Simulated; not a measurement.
# Ga²⁺ in [Ar] 3d10 4s0.75 4d0.25: an all-electron calculation

What are the levels of the gallium ion Ga2+, how large are its shells, and how does its energy divide?

Program: a radial shooting solver on a logarithmic mesh, Libxc functionals. Level of theory: scalar-relativistic Kohn-Sham, exchange-only r2SCAN, spin-polarised, spherical densities, finite nucleus; open shells are filled with parallel spins first. These are calculated values, not measurements, unless marked.

### 1 The atom as given

```
element            : gallium (Z = 31)
charge             : +2
electrons          : 29
configuration      : [Ar] 3d10 4s0.75 4d0.25
nuclear rms radius : 3.9973 fm
```

In the logs a row gives level, spin channel, occupation and eigenvalue; Etot, Ekin, Encl (electron-nucleus), Eh (Hartree) and Exc are energies, all in hartree; err is the last residual, it the number of iterations.

### 2 Self-consistent calculation

Input:

```text
Z 31
configuration [Ar] 3d10 4s0.75 4d0.25 4p0 5s0 4f0 5d0
relativity scalar-relativistic
functional r2scan,
spin polarised
nucleus finite rms 3.9973 fm
c 137.035999084
```

The program printed:

```text
1s      1   1.0000        -377.84802469
2s      1   1.0000         -47.58963366
2p      1   3.0000         -41.44755798
3s      1   1.0000          -6.39595209
3p      1   3.0000          -4.51165938
3d      1   5.0000          -1.47223940
4s      1   0.7500          -0.98109427
4d      1   0.2500          -0.31196246
4p      1   0.0000          -0.66620748
5s      1   0.0000          -0.34514280
4f      1   0.0000          -0.15711886
5d      1   0.0000          -0.15448478
1s      2   1.0000        -377.84628999
2s      2   1.0000         -47.59052428
2p      2   3.0000         -41.44771212
3s      2   1.0000          -6.39506757
3p      2   3.0000          -4.50988056
3d      2   5.0000          -1.46307338
4s      2   0.0000          -0.88487546
4d      2   0.0000          -0.24928158
4p      2   0.0000          -0.57411670
5s      2   0.0000          -0.29400147
4f      2   0.0000          -0.12767455
5d      2   0.0000          -0.13402636
Etot -1941.6935265889044
Ekin 1976.0651947139975
Encl -4659.515161937909
Eh 815.6032692987114
Exc -73.84682866370416
err 9.932909032068285e-07
it 14
```

### 3 Orbitals and density

Radial moments (bohr):

```
  level  occupation  energy (eV)      <r>  outermost maximum (interpolated)  90 % within  nodes
  1s up           1     -10281.8  0.04861                            0.0318       0.0869      0
1s down           1     -10281.7  0.04861                            0.0318       0.0869      0
2s down           1      -1295.0   0.2175                             0.182        0.336      1
  2s up           1      -1295.0   0.2175                             0.182        0.336      1
2p down           3      -1127.8   0.1907                             0.147        0.311      0
  2p up           3      -1127.8   0.1907                             0.147        0.311      0
  3s up           1      -174.04   0.6513                             0.564        0.975      2
3s down           1      -174.02   0.6510                             0.564        0.974      2
  3p up           3      -122.77   0.6792                             0.567         1.05      1
3p down           3      -122.72   0.6783                             0.567         1.04      1
  3d up           5      -40.062   0.8003                             0.537         1.37      0
3d down           5      -39.812   0.7885                             0.537         1.34      0
  4s up        0.75      -26.697    2.084                              1.79         3.08      3
4s down           0      -24.079    2.073                              1.77         3.08      3
  4p up           0      -18.128    2.520                              2.13         3.77      2
4p down           0      -15.623    2.556                              2.14         3.85      2
  5s up           0       -9.392    4.988                              4.68         7.09      4
  4d up        0.25       -8.489    4.169                              3.61         6.26      1
  4f up           0       -4.275    7.036                              6.20         10.3      0
```

The radial density on a logarithmic grid:

```
r (bohr)  4πr²ρ (e/bohr)
 0.00162          0.7238
 0.00250           1.590
 0.00385           3.393
 0.00594           6.918
 0.00907           13.02
  0.0140           22.32
  0.0215           32.65
  0.0331           37.99
  0.0511           34.04
  0.0787           30.74
   0.121           40.31
   0.185           41.17
   0.285           23.60
   0.439           24.28
   0.677           23.73
    1.04           9.222
    1.61           2.056
    2.47          0.4773
    3.78          0.1114
    5.82         0.02987
```

Slater integrals of the outer shells (eV):

```
integral  shells  value
      F0  4d, 4d  5.883
      F2  4d, 4d  3.074
      F4  4d, 4d  2.024
      F0  4d, 4s  7.265
      G2  4d, 4s  1.776
      F0  4d, 3d  7.892
      F2  4d, 3d  0.958
      F4  4d, 3d  0.384
      G0  4d, 3d  0.411
      G2  4d, 3d  0.381
```

X-ray form factor f at sin θ/λ (1/Å): 0.05: 28.62, 0.15: 26.36, 0.25: 23.21, 0.4: 18.30, 0.6: 12.99, 1: 7.71, 1.5: 5.62.

### 4 Summary of results

| quantity | value |
| --- | --- |
| total energy | -1941.69353 hartree |
| exchange-correlation share of it | 3.80 % |
| −T/E | 1.0177 |
| highest occupied level | 4d up, -8.489 eV |
| most extended occupied level | 4d up, <r> = 4.17 bohr |
| radius at density 0.001 e/bohr³ | 3.44 bohr |
| maxima of the radial density | 3 |

**Reading.** 4 principal shells are occupied and 3 maxima appear in the radial density; where shells overlap, one shows as a shoulder or not at all. −T/E is 1.018: with relativity the kinetic term as defined here no longer equals −E. This is not the tabulated ground configuration, so its levels and sizes aren't those of the ground state, and no measured value stands beside it.

Cost: the run behind this took 0.19 s on one thread (processor not recorded).
